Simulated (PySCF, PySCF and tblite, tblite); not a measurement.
# C₅H₆O₃S: a path driven as rotation about a bond, and NMR exchange

How fast is rotation about a bond in C₅H₆O₃S (`CCSc1coc(=O)o1`), and when do the exchanging lines merge?

Computed with tblite 0.8.0 (tight binding) and PySCF 2.14.0 (DFT, with response routines of our own); each step states its level. Atoms count from 0 throughout.

## 1. The starting structure

15 atoms, charge 0, multiplicity 1; geometry from: force field or distance geometry start.

Bonds of the start (Å): C0–C1 1.53, C0–H10 1.10, C0–H11 1.09, C0–H9 1.10, C1–H12 1.09, C1–H13 1.09, C1–S2 1.83, C3–C4 1.31, C3–O8 1.38, C4–H14 1.08, C4–O5 1.36, C6–O7 1.22, C6–O8 1.38, O5–C6 1.38, S2–C3 1.70.

## 2. GFN2-xTB relaxation, start minimum

The job: settings as JSON, then the geometry in Å.

```
{"job": {"xc": "GFN2-xTB", "basis": "xTB", "kind": "relax"}, "charge": 0, "multiplicity": 1}
C     -2.083100    -0.593100     0.589600
C     -1.743000     0.400200    -0.519800
S     -0.460900     1.576400     0.034700
C      0.964100     0.663300    -0.067300
C      2.137900     1.040200     0.385000
O      3.105200     0.105600     0.165400
C      2.373000    -0.889800    -0.457500
O      2.874000    -1.945300    -0.819800
O      1.032600    -0.600600    -0.619700
H     -2.889700    -1.262400     0.249900
H     -2.463100    -0.078200     1.483200
H     -1.240700    -1.215100     0.876600
H     -2.637100     0.971700    -0.764200
H     -1.411100    -0.128200    -1.418500
H      2.437400     1.963400     0.860500
```

Started as:

```bash
OMP_NUM_THREADS=1 python ens_run.py task.json out
```

The driver reads the study from task.json and runs its stages one after another.

Output:

```text
step      E/eV     max force
  0    -794.77339    3.452
  1    -794.89620    5.072
  2    -795.06047    1.267
  3    -795.08450    1.078
  4    -795.10148    0.343
  5    -795.11023    0.197
  6    -795.11281    0.178
  7    -795.11712    0.243
  8    -795.12107    0.247
  9    -795.12506    0.134
 10    -795.12791    0.124
 11    -795.13022    0.121
 12    -795.13231    0.148
 13    -795.13412    0.115
 14    -795.13539    0.091
 15    -795.13634    0.092
 16    -795.13723    0.101
 17    -795.13819    0.082
 18    -795.13918    0.086
 19    -795.14010    0.082
 20    -795.14099    0.088
 21    -795.14198    0.117
 22    -795.14306    0.106
 23    -795.14411    0.100
 24    -795.14503    0.085
 25    -795.14580    0.062
 26    -795.14642    0.063
 27    -795.14686    0.049
 28    -795.14715    0.043
 29    -795.14735    0.037
 30    -795.14752    0.037
 31    -795.14768    0.039
 32    -795.14781    0.035
 33    -795.14791    0.025
 34    -795.14797    0.019
 35    -795.14801    0.018
 36    -795.14806    0.022
 37    -795.14811    0.024
 38    -795.14817    0.018
 39    -795.14823    0.020
 40    -795.14828    0.025
 41    -795.14835    0.028
 42    -795.14843    0.027
 43    -795.14852    0.025
 44    -795.14862    0.029
 45    -795.14874    0.032
 46    -795.14887    0.039
 47    -795.14898    0.028
 48    -795.14905    0.018
 49    -795.14908    0.014
 50    -795.14913    0.024
 51    -795.14919    0.030
 52    -795.14926    0.025
 53    -795.14931    0.017
 54    -795.14935    0.015
 55    -795.14937    0.014
 56    -795.14941    0.018
 57    -795.14944    0.019
 58    -795.14946    0.013
 59    -795.14948    0.010
 60    -795.14949    0.010
 61    -795.14951    0.009
 62    -795.14951    0.008
 63    -795.14952    0.007
 64    -795.14953    0.008
 65    -795.14953    0.005
 66    -795.14953    0.006
 67    -795.14953    0.007
 68    -795.14954    0.006
 69    -795.14954    0.007
 70    -795.14955    0.009
 71    -795.14956    0.007
 72    -795.14957    0.005
 73    -795.14957    0.006
 74    -795.14958    0.009
 75    -795.14959    0.011
 76    -795.14960    0.010
 77    -795.14962    0.012
 78    -795.14965    0.015
 79    -795.14968    0.018
 80    -795.14971    0.016
 81    -795.14972    0.009
 82    -795.14973    0.007
 83    -795.14973    0.005
 84    -795.14973    0.005
 85    -795.14974    0.004
 86    -795.14974    0.003
```

Gain 0.376 eV; displacement 0.12 Å root mean square.

## 3. Relaxed scan, rotation

The job: settings as JSON, then the geometry in Å.

```
{"job": {"xc": "GFN2-xTB", "basis": "xTB", "coordinate": [["t", [4, 3, 2, 1], 0.5], ["t", [8, 3, 2, 1], 0.5]], "kind": "drive"}, "charge": 0, "multiplicity": 1}
C     -2.013404    -0.625487     0.576682
C     -1.740778     0.366092    -0.535649
S     -0.554744     1.668595    -0.030390
C      0.927044     0.765997    -0.021828
C      2.155725     1.086989     0.418313
O      2.995647     0.029557     0.156079
C      2.266946    -0.929005    -0.438544
O      2.653169    -1.990793    -0.801487
O      0.980876    -0.492771    -0.561154
H     -2.784388    -1.323285     0.257284
H     -2.356347    -0.112284     1.472184
H     -1.118307    -1.193843     0.817189
H     -2.639122     0.921798    -0.802028
H     -1.334233    -0.117370    -1.421945
H      2.557501     1.953800     0.893382
```

Output:

```text
point  coordinate     E/eV
  0    -64.900     -795.14276
  1    -50.000     -795.12258
  2    -35.100     -795.08958
  3    -20.100     -795.05414
  4     -5.100     -795.01995
  5     10.100     -795.00446
  6     25.100     -794.99025
  7     40.300     -794.98954
  8     55.600     -795.03769
  9     70.400     -795.07035
 10     85.300     -795.08864
 11    100.200     -795.09350
```

The highest point is number 7, 3.5 kcal/mol above the first.

## 4. Nudged elastic band, leg 1

The job, as its differences from that of step 3:

```diff
@@ -1,2 +1,2 @@
-{"job": {"xc": "GFN2-xTB", "basis": "xTB", "coordinate": [["t", [4, 3, 2, 1], 0.5], ["t", [8, 3, 2, 1], 0.5]], "kind": "drive"}, "charge": 0, "multiplicity": 1}
+{"job": {"xc": "GFN2-xTB", "basis": "xTB", "kind": "neb"}, "charge": 0, "multiplicity": 1}
 C     -2.013404    -0.625487     0.576682
```

Output:

```text
image   E - E0 / eV
  0       0.0000
  1       0.0517
  2       0.1292
  3       0.1588
  4       0.1547
  5       0.0817
  6       0.0540
```

The highest point is number 3, 3.7 kcal/mol above the first.

## 5. Saddle search, leg 1

The job: settings as JSON, then the geometry in Å.

```
{"job": {"xc": "GFN2-xTB", "basis": "xTB", "kind": "saddle"}, "charge": 0, "multiplicity": 1}
C     -1.907809    -0.054216     0.945329
C     -1.840444     0.198030    -0.545357
S     -0.491961     1.344868    -1.045731
C      0.927920     0.470606    -0.533779
C      1.414797     0.153338     0.676345
O      2.600985    -0.502078     0.512630
C      2.853913    -0.553413    -0.820507
O      3.810676    -1.038531    -1.323446
O      1.827068     0.034587    -1.477579
H     -2.837448    -0.566155     1.183883
H     -1.880293     0.885407     1.491501
H     -1.081306    -0.680180     1.271818
H     -2.732247     0.717313    -0.893981
H     -1.720819    -0.724812    -1.111123
H      1.056966     0.315237     1.669997
```

Output:

```text
step      E/eV     max force
  0    -794.99097   0.0356
  1    -794.99258   0.0617
  2    -794.99209   0.1179
  3    -794.99384   0.0167
  4    -794.99487   0.0419
  5    -794.99418   0.0100
  6    -794.99442   0.0104
  7    -794.99458   0.0159
  8    -794.99470   0.0175
  9    -794.99479   0.0186
 10    -794.99487   0.0193
 11    -794.99498   0.0136
 12    -794.99504   0.0282
 13    -794.99506   0.0272
 14    -794.99513   0.0090
 15    -794.99513   0.0296
 16    -794.99515   0.0022
lowest wavenumbers (cm-1): -41.6 66.4 112.1 189.8 203.9 230.2
```

Point group C1; 1 imaginary mode, 42i cm⁻¹, carried by C0, C4, O7. Steps downhill from it reached both ends.

## 6. Shieldings, start: B3LYP/pcSseg-1

The job: settings as JSON, then the geometry in Å.

```
{"job": {"kind": "nmr", "xc": "B3LYP", "basis": "pcSseg-1", "pop": false}, "charge": 0, "multiplicity": 1}
C     -2.013404    -0.625487     0.576682
C     -1.740778     0.366092    -0.535649
S     -0.554744     1.668595    -0.030390
C      0.927044     0.765997    -0.021828
C      2.155725     1.086989     0.418313
O      2.995647     0.029557     0.156079
C      2.266946    -0.929005    -0.438544
O      2.653169    -1.990793    -0.801487
O      0.980876    -0.492771    -0.561154
H     -2.784388    -1.323285     0.257284
H     -2.356347    -0.112284     1.472184
H     -1.118307    -1.193843     0.817189
H     -2.639122     0.921798    -0.802028
H     -1.334233    -0.117370    -1.421945
H      2.557501     1.953800     0.893382
```

Output:

```text
coarse grid: 14032 points
cycle   1  E = -817.6399796613  dE =  1.831e+00  |g| = 1.075e+00  |ddm| = 3.716e+00
cycle   2  E = -817.0688645429  dE =  5.711e-01  |g| = 2.053e+00  |ddm| = 1.876e+00
cycle   3  E = -817.8236535448  dE = -7.548e-01  |g| = 3.735e-01  |ddm| = 1.476e+00
cycle   4  E = -817.8478684675  dE = -2.421e-02  |g| = 1.179e-01  |ddm| = 2.967e-01
cycle   5  E = -817.8500669047  dE = -2.198e-03  |g| = 2.469e-02  |ddm| = 7.713e-02
cycle   6  E = -817.8501983138  dE = -1.314e-04  |g| = 8.639e-03  |ddm| = 2.844e-02
cycle   7  E = -817.8502122380  dE = -1.392e-05  |g| = 3.210e-03  |ddm| = 8.172e-03
cycle   8  E = -817.8502142054  dE = -1.967e-06  |g| = 1.232e-03  |ddm| = 3.146e-03
final grid: 133648 points
cycle   9  E = -817.9507418446  dE = -3.565e-05  |g| = 7.981e-03  |ddm| = 1.943e-02
cycle  10  E = -817.9507214391  dE =  2.041e-05  |g| = 1.282e-02  |ddm| = 1.353e-02
cycle  11  E = -817.9507541230  dE = -3.268e-05  |g| = 2.121e-03  |ddm| = 9.344e-03
cycle  12  E = -817.9507550144  dE = -8.914e-07  |g| = 3.597e-04  |ddm| = 1.629e-03
cycle  13  E = -817.9507550358  dE = -2.136e-08  |g| = 1.206e-04  |ddm| = 3.244e-04
cycle  14  E = -817.9507550385  dE = -2.697e-09  |g| = 3.413e-05  |ddm| = 9.165e-05
cycle  15  E = -817.9507550387  dE = -2.299e-10  |g| = 1.079e-05  |ddm| = 4.198e-05
converged SCF energy = -817.9507550387

GIAO shielding tensors (ppm)
atom      isotropic    diamagn.    paramagn.     s11        s22        s33       span
  0 C      161.308     246.996     -85.687    142.094    159.542    182.288     40.195
  1 C      147.171     249.755    -102.583    127.702    147.532    166.280     38.578
  2 S      442.331    1056.199    -613.867    285.270    418.367    623.358    338.088
  3 C       31.282     257.278    -225.996    -47.868     53.548     88.167    136.035
  4 C       51.400     254.019    -202.619    -24.393     77.561    101.033    125.426
  5 O      106.056     398.388    -292.332    -26.037    143.551    200.653    226.690
  6 C       23.125     248.456    -225.331    -72.636     29.708    112.304    184.940
  7 O       33.029     397.122    -364.093   -140.475    -60.450    300.012    440.488
  8 O       96.249     403.774    -307.525    -36.257    129.511    195.491    231.747
  9 H       30.328      28.480       1.848     25.854     27.007     38.123     12.269
 10 H       30.516      29.593       0.924     26.790     28.558     36.200      9.410
 11 H       30.067      31.926      -1.858     24.883     31.447     33.872      8.989
 12 H       29.245      29.370      -0.125     23.453     27.955     36.327     12.874
 13 H       28.125      31.629      -3.504     23.826     27.363     33.186      9.360
 14 H       25.060      31.352      -6.292     22.680     25.312     27.187      4.508
```

Wall time 28 s (1 thread of Intel Xeon Platinum 8488C, shared host); peak memory 0.84 GiB.

In short: HOMO -6.27 eV, LUMO -0.33 eV; dipole 4.15 D.

## 7. Shieldings, saddle of leg 1: B3LYP/pcSseg-1

The job: settings as JSON, then the geometry in Å.

```
{"job": {"kind": "nmr", "xc": "B3LYP", "basis": "pcSseg-1", "pop": false}, "charge": 0, "multiplicity": 1}
C     -2.062597     0.083928     0.996201
C     -1.773279     0.149977    -0.488201
S     -0.458176     1.357010    -0.931424
C      0.975682     0.459247    -0.510127
C      1.448548    -0.042181     0.641404
O      2.644803    -0.653759     0.392989
C      2.914334    -0.494615    -0.927033
O      3.878973    -0.893298    -1.488098
O      1.892333     0.186015    -1.497061
H     -2.933607    -0.545400     1.167230
H     -2.269741     1.076910     1.386580
H     -1.222692    -0.338892     1.540584
H     -2.640458     0.516459    -1.036062
H     -1.477530    -0.816453    -0.892538
H      1.083407    -0.044948     1.645558
```

Output:

```text
coarse grid: 14032 points
cycle   1  E = -817.6358747268  dE =  1.822e+00  |g| = 1.082e+00  |ddm| = 3.701e+00
cycle   2  E = -817.0663965355  dE =  5.695e-01  |g| = 2.056e+00  |ddm| = 1.874e+00
cycle   3  E = -817.8231220595  dE = -7.567e-01  |g| = 3.708e-01  |ddm| = 1.449e+00
cycle   4  E = -817.8469257517  dE = -2.380e-02  |g| = 1.189e-01  |ddm| = 2.975e-01
cycle   5  E = -817.8491362170  dE = -2.210e-03  |g| = 2.515e-02  |ddm| = 7.113e-02
cycle   6  E = -817.8492710642  dE = -1.348e-04  |g| = 8.244e-03  |ddm| = 2.761e-02
cycle   7  E = -817.8492842144  dE = -1.315e-05  |g| = 2.785e-03  |ddm| = 8.972e-03
cycle   8  E = -817.8492855860  dE = -1.372e-06  |g| = 1.119e-03  |ddm| = 2.927e-03
final grid: 133648 points
cycle   9  E = -817.9503247039  dE = -3.758e-05  |g| = 7.746e-03  |ddm| = 1.932e-02
cycle  10  E = -817.9503072462  dE =  1.746e-05  |g| = 1.210e-02  |ddm| = 1.288e-02
cycle  11  E = -817.9503364241  dE = -2.918e-05  |g| = 1.749e-03  |ddm| = 8.684e-03
cycle  12  E = -817.9503370192  dE = -5.951e-07  |g| = 4.407e-04  |ddm| = 1.471e-03
cycle  13  E = -817.9503370584  dE = -3.923e-08  |g| = 1.312e-04  |ddm| = 5.184e-04
cycle  14  E = -817.9503370618  dE = -3.442e-09  |g| = 3.309e-05  |ddm| = 1.063e-04
cycle  15  E = -817.9503370621  dE = -2.419e-10  |g| = 7.538e-06  |ddm| = 4.338e-05
converged SCF energy = -817.9503370621

GIAO shielding tensors (ppm)
atom      isotropic    diamagn.    paramagn.     s11        s22        s33       span
  0 C      160.478     247.538     -87.060    141.048    158.744    181.642     40.594
  1 C      141.024     249.861    -108.837    125.770    130.406    166.895     41.125
  2 S      462.031    1056.913    -594.881    337.870    398.907    649.317    311.447
  3 C       28.812     258.482    -229.671    -45.229     52.201     79.462    124.691
  4 C       41.317     255.625    -214.308    -39.631     62.788    100.794    140.425
  5 O       88.779     398.117    -309.338    -39.119    112.243    193.214    232.333
  6 C       23.994     246.664    -222.670    -72.805     30.632    114.155    186.960
  7 O       32.042     393.110    -361.069   -139.891    -62.031    298.047    437.938
  8 O       83.937     400.229    -316.292    -44.556    117.669    178.698    223.253
  9 H       30.290      28.436       1.854     25.517     27.188     38.165     12.649
 10 H       30.496      29.866       0.630     27.020     28.486     35.982      8.962
 11 H       30.605      32.578      -1.973     26.046     31.037     34.732      8.686
 12 H       29.273      30.028      -0.755     23.214     28.399     36.207     12.992
 13 H       29.180      32.145      -2.965     23.704     29.233     34.603     10.899
 14 H       24.700      32.648      -7.949     21.692     24.263     28.143      6.451
```

It took 28 s on 1 thread of Intel Xeon Platinum 8488C, shared host; peak memory 0.99 GiB.

In short: HOMO -6.81 eV, LUMO -1.01 eV; dipole 5.71 D.

## 8. Shieldings, end: B3LYP/pcSseg-1

The job: settings as JSON, then the geometry in Å.

```
{"job": {"kind": "nmr", "xc": "B3LYP", "basis": "pcSseg-1", "pop": false}, "charge": 0, "multiplicity": 1}
C     -1.894378     0.500978     1.070821
C     -1.833438     0.018781    -0.365054
S     -0.569518     0.907514    -1.347186
C      0.875800     0.169435    -0.740964
C      1.141310    -0.845485     0.100455
O      2.507972    -0.985130     0.182810
C      3.060873    -0.051238    -0.615175
O      4.221118     0.120492    -0.789818
O      2.065143     0.673067    -1.193807
H     -2.674705    -0.036970     1.604562
H     -2.122573     1.563146     1.101965
H     -0.948169     0.336233     1.579659
H     -2.767592     0.229591    -0.884125
H     -1.618020    -1.045470    -0.438232
H      0.541993    -1.517384     0.673509
```

Output:

```text
coarse grid: 14032 points
cycle   1  E = -817.6369660523  dE =  1.837e+00  |g| = 1.079e+00  |ddm| = 3.705e+00
cycle   2  E = -817.0688399703  dE =  5.681e-01  |g| = 2.052e+00  |ddm| = 1.893e+00
cycle   3  E = -817.8221769584  dE = -7.533e-01  |g| = 3.743e-01  |ddm| = 1.476e+00
cycle   4  E = -817.8466660516  dE = -2.449e-02  |g| = 1.168e-01  |ddm| = 2.987e-01
cycle   5  E = -817.8487965580  dE = -2.131e-03  |g| = 2.458e-02  |ddm| = 6.941e-02
cycle   6  E = -817.8489250287  dE = -1.285e-04  |g| = 8.908e-03  |ddm| = 2.570e-02
cycle   7  E = -817.8489399675  dE = -1.494e-05  |g| = 3.389e-03  |ddm| = 8.496e-03
cycle   8  E = -817.8489420836  dE = -2.116e-06  |g| = 1.218e-03  |ddm| = 3.074e-03
final grid: 133648 points
cycle   9  E = -817.9493248118  dE = -4.022e-05  |g| = 8.052e-03  |ddm| = 2.323e-02
cycle  10  E = -817.9493049070  dE =  1.990e-05  |g| = 1.254e-02  |ddm| = 1.376e-02
cycle  11  E = -817.9493377491  dE = -3.284e-05  |g| = 1.874e-03  |ddm| = 1.010e-02
cycle  12  E = -817.9493384939  dE = -7.447e-07  |g| = 4.530e-04  |ddm| = 1.753e-03
cycle  13  E = -817.9493385315  dE = -3.765e-08  |g| = 1.260e-04  |ddm| = 4.144e-04
cycle  14  E = -817.9493385345  dE = -2.932e-09  |g| = 3.827e-05  |ddm| = 1.013e-04
cycle  15  E = -817.9493385348  dE = -3.122e-10  |g| = 9.826e-06  |ddm| = 4.343e-05
converged SCF energy = -817.9493385348

GIAO shielding tensors (ppm)
atom      isotropic    diamagn.    paramagn.     s11        s22        s33       span
  0 C      166.132     247.530     -81.398    144.240    171.319    182.836     38.597
  1 C      148.814     251.791    -102.976    128.574    151.207    166.663     38.089
  2 S      432.717    1056.594    -623.877    304.007    416.207    577.939    273.932
  3 C       28.350     258.621    -230.271    -48.820     46.721     87.149    135.969
  4 C       53.692     255.593    -201.900    -16.874     70.711    107.241    124.115
  5 O      106.864     397.685    -290.821    -24.772    136.834    208.532    233.303
  6 C       23.420     246.211    -222.791    -72.708     28.974    113.994    186.702
  7 O       32.118     392.784    -360.666   -139.161    -62.041    297.558    436.719
  8 O       93.970     399.292    -305.321    -30.323    122.802    189.432    219.756
  9 H       30.516      28.698       1.818     25.860     27.525     38.163     12.304
 10 H       30.511      29.632       0.879     26.479     28.521     36.532     10.054
 11 H       30.109      32.204      -2.095     24.570     31.628     34.129      9.558
 12 H       29.107      29.877      -0.770     23.238     27.956     36.125     12.887
 13 H       28.976      32.793      -3.817     24.753     28.125     34.050      9.297
 14 H       25.374      33.720      -8.346     22.374     24.468     29.279      6.905
```

Wall time 28 s (1 thread of Intel Xeon Platinum 8488C, shared host); peak memory 0.85 GiB.

This run: HOMO -6.39 eV, LUMO -0.30 eV; dipole 6.36 D.

## 9. Barriers, rates and exchange

The job: settings as JSON, then the geometry in Å.

```
{"job": {"smiles": "CCSc1coc(=O)o1", "charge": 0, "mult": 1, "motion": "rotation", "what": "aryl ether", "atoms": [3, 2], "drives": [{"terms": [["t", [4, 3, 2, 1], 0.5], ["t", [8, 3, 2, 1], 0.5]], "by": 180, "n": 12}], "study": "path", "level": {"kind": "nmr", "xc": "B3LYP", "basis": "pcSseg-1"}, "fields": [90, 300, 600], "first": 3, "seed": 996, "kind": "path"}, "charge": 0, "multiplicity": 1}
C     -2.013404    -0.625487     0.576682
C     -1.740778     0.366092    -0.535649
S     -0.554744     1.668595    -0.030390
C      0.927044     0.765997    -0.021828
C      2.155725     1.086989     0.418313
O      2.995647     0.029557     0.156079
C      2.266946    -0.929005    -0.438544
O      2.653169    -1.990793    -0.801487
O      0.980876    -0.492771    -0.561154
H     -2.784388    -1.323285     0.257284
H     -2.356347    -0.112284     1.472184
H     -1.118307    -1.193843     0.817189
H     -2.639122     0.921798    -0.802028
H     -1.334233    -0.117370    -1.421945
H      2.557501     1.953800     0.893382
```

Output:

```text
stationary points (kcal/mol above the start)
  n  kind          group   xTB      DFT    lowest mode
  0  minimum      C1       0.00     0.00      32.0
  1  saddle       C1       3.56     0.34     -41.6
  2  minimum      C1       1.25     0.68      37.4

GFN2-xTB energies: T/K, barrier G, reaction G (kcal/mol), k forward, k back (1/s)
 150.00     3.61     1.37   1.72e+07   1.73e+09
 200.00     3.72     1.38   3.61e+08   1.17e+10
 250.00     3.84     1.39   2.29e+09   3.76e+10
 298.15     3.97     1.39   7.65e+09   8.04e+10
 350.00     4.12     1.39   1.96e+10   1.45e+11
 400.00     4.27     1.39   3.86e+10   2.23e+11
 500.00     4.60     1.39   1.02e+11    4.1e+11

B3LYP/pcSseg-1 + D3(BJ) energies: T/K, barrier G, reaction G (kcal/mol), k forward, k back (1/s)
 150.00     0.38     0.81   8.71e+11   1.32e+13
 200.00     0.49     0.82   1.22e+12   9.61e+12
 250.00     0.61     0.83   1.52e+12   8.05e+12
 298.15     0.74     0.83   1.78e+12   7.24e+12
 350.00     0.89     0.83   2.03e+12   6.71e+12
 400.00     1.04     0.83   2.25e+12   6.38e+12
 500.00     1.37     0.82   2.62e+12      6e+12
```

Barriers by level (kcal/mol; entropies in cal/(mol K)). Zero-point and thermal terms come from xTB in every row. ΔG‡ leaves symmetry out; the rate counts one path; effective ΔG‡, where given, is the barrier that would give that rate by Eyring's equation alone:

```
                  level   ΔE‡  with zero-point    ΔH‡   ΔS‡  ΔG‡ (298 K)  ΔE of reaction  k at 298 K (1/s)  effective ΔG‡
               GFN2-xTB  3.56             3.41   2.92  -3.5         3.97            1.24           7.6e+09           3.97
B3LYP/pcSseg-1 + D3(BJ)  0.34             0.18  -0.31  -3.5         0.74            0.68                 –              –
```

Where the barrier is not positive, the rates in the log have no meaning.

## 10. Outcome

```
                               quantity                                                    value
                     barrier (GFN2-xTB)                                         ΔE‡ 3.6 kcal/mol
xTB's saddle at B3LYP/pcSseg-1 + D3(BJ)  0.3 kcal/mol from the start, 0.2 with zero-point energy
```

**Reading.** On the xTB geometries B3LYP/pcSseg-1 + D3(BJ) finds no proper saddle: the saddle lies below the end, so these points are not stationary on its surface. No rate or coalescence follows from it.
